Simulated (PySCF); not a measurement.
**One shape, several levels: CH4ClGaO (SMILES [CH3][Ga]([OH])[Cl])**

Wanted: a comparison of 3 runs (MP2/pcseg-0, MP2/pcseg-1, MP2/pcseg-2) of CH4ClGaO. Input form: a Python script.

The calculation is run with PySCF 2.14.0.

## 1. The system as given

CH4ClGaO: 8 atoms, total charge 0, spin state singlet. SMILES: `[CH3][Ga]([OH])[Cl]`. Geometry: a GFN2-xTB relaxation, a rough one for these elements and not checked as a minimum. This is one conformer, not always the lowest.

Bond lengths: C1–Ga2 2.022 Å, Ga2–O3 1.740 Å, Ga2–Cl4 2.106 Å, C1–H5 1.089 Å, C1–H6 1.088 Å, C1–H7 1.090 Å, O3–H8 0.954 Å. Angles: C1–Ga2–O3 113.6°, C1–Ga2–Cl4 130.9°, O3–Ga2–Cl4 115.5°, Ga2–C1–H5 110.6°, Ga2–C1–H6 108.3°, Ga2–C1–H7 109.1°, Ga2–O3–H8 133.4°, H5–C1–H6 110.5°, H5–C1–H7 109.4°, H6–C1–H7 108.9°.

## 2. A single-point energy at MP2/pcseg-0 (run 1)

File job.py:

```python
# [CH3][Ga]([OH])[Cl]
from pyscf import gto, scf, mp

mol = gto.M(
    atom='''
C     -0.237879     2.506060    -0.485282
Ga    -0.401983    -1.302267    -0.214578
O      1.747486    -2.561316     1.933001
Cl    -2.696299    -3.951172    -2.099335
H     -1.958890     3.246266    -1.338455
H      0.019578     3.275708     1.404747
H      1.382599     3.030100    -1.644723
H      2.145368    -4.243380     2.444625
''',
    max_memory=1860,
    verbose=3,
    spin=0,
    basis='pcseg-0',
    unit='bohr',
    charge=0,
)

hf = scf.RHF(mol)
hf.conv_tol = 1e-10
hf.kernel()
if not hf.converged:
    hf = hf.newton().run(hf.mo_coeff, hf.mo_occ)

pt = mp.MP2(hf, frozen=16).run()
etot = pt.e_tot
print('E(%s) = %.9f' % ('MP2', etot))
```

On the command line:

```console
$ OMP_NUM_THREADS=1 python job.py
```

The program printed:

```text
converged SCF energy = -2494.54645313795
E(RMP2) = -2494.84750685544  E_corr = -0.301053717483823
E(SCS-RMP2) = -2494.84634016863  E_corr = -0.299887030678546
E(MP2) = -2494.847506855
```

Wall time 1.2 s (1 thread of Intel Xeon at 2.80GHz (Skylake/Cascade Lake), shared host); peak memory 0.14 GiB.

## 3. The energy at MP2/pcseg-1 (run 2)

File run.py:

```python
from pyscf import gto, mp

mol = gto.M(
    atom='''
C     -0.125880     1.326150    -0.256800
Ga    -0.212720    -0.689130    -0.113550
O      0.924730    -1.355390     1.022900
Cl    -1.426820    -2.090870    -1.110920
H     -1.036600     1.717850    -0.708280
H      0.010360     1.733430     0.743360
H      0.731640     1.603460    -0.870350
H      1.135280    -2.245500     1.293640
''',
    max_memory=1860,
    basis='pcseg-1',
    verbose=3,
)

hf = mol.RHF()
hf.conv_tol = 1e-10
hf.kernel()
if not hf.converged:
    hf = hf.newton().run(hf.mo_coeff, hf.mo_occ)

pt = mp.MP2(hf, frozen=16).run()
energy = pt.e_tot
print('Final energy', energy)
```

On the command line:

```console
$ OMP_NUM_THREADS=1 python run.py
```

The program printed:

```text
converged SCF energy = -2497.58031206789
E(RMP2) = -2498.12433708988  E_corr = -0.544025021982969
E(SCS-RMP2) = -2498.11184801759  E_corr = -0.531535949694805
Final energy -2498.124337089875
```

Run time: 3.6 s. Hardware: 1 thread of Intel Xeon at 2.80GHz (Skylake/Cascade Lake), shared host; peak memory 0.23 GiB.

## 4. A single-point energy at MP2/pcseg-2 (run 3)

File input.py:

```python
# [CH3][Ga]([OH])[Cl]
from pyscf import gto, scf, mp

mol = gto.Mole()
mol.atom = '''
C     -0.237879     2.506060    -0.485282
Ga    -0.401983    -1.302267    -0.214578
O      1.747486    -2.561316     1.933001
Cl    -2.696299    -3.951172    -2.099335
H     -1.958890     3.246266    -1.338455
H      0.019578     3.275708     1.404747
H      1.382599     3.030100    -1.644723
H      2.145368    -4.243380     2.444625
'''
mol.verbose = 3
mol.charge = 0
mol.max_memory = 1860
mol.unit = 'bohr'
mol.basis = 'pcseg-2'
mol.build()

calc0 = scf.RHF(mol)
calc0.conv_tol = 1e-10
calc0.kernel()
if not calc0.converged:
    calc0 = calc0.newton().run(calc0.mo_coeff, calc0.mo_occ)

pt = mp.MP2(calc0, frozen=16).run()
energy = pt.e_tot
print('E(%s) = %.9f' % ('MP2', energy))
```

On the command line:

```console
$ OMP_NUM_THREADS=1 python input.py
```

The program printed:

```text
converged SCF energy = -2497.97486036458
E(RMP2) = -2498.72156714882  E_corr = -0.746706784242008
E(SCS-RMP2) = -2498.70520663903  E_corr = -0.730346274449089
E(MP2) = -2498.721567149
```

Run time: 83 s. Hardware: 1 thread of Intel Xeon at 2.80GHz (Skylake/Cascade Lake), shared host; peak memory 2.5 GiB.

## 5. Overview of the runs

```
run        level   energy (Eh)  dipole moment (D) of the reference  HOMO energy (eV)  LUMO energy (eV)  wall time
  1  MP2/pcseg-0  -2494.847507                                1.38            -11.76              2.54      1.2 s
  2  MP2/pcseg-1  -2498.124337                                0.99            -11.74              2.29      3.6 s
  3  MP2/pcseg-2  -2498.721567                                0.96            -11.62              2.03       83 s
```

## 6. Summary of results

| quantity | value |
| --- | --- |
| run 3: total energy | -2498.72157 Eh |
| run 3: dipole moment (Hartree–Fock density) | 0.96 D |
| run 3: HOMO energy (Hartree–Fock orbitals) | -11.62 eV |
| run 3: LUMO energy (Hartree–Fock orbitals) | 2.03 eV |
| run 3: HOMO–LUMO gap (Hartree–Fock orbitals) | 13.65 eV |
| run 3: correlation energy (16 core orbitals frozen) | -746.7 mEh |

In words: Over the runs the total energy spans 105.419 eV. All runs together took 88 s, the longest 83 s.
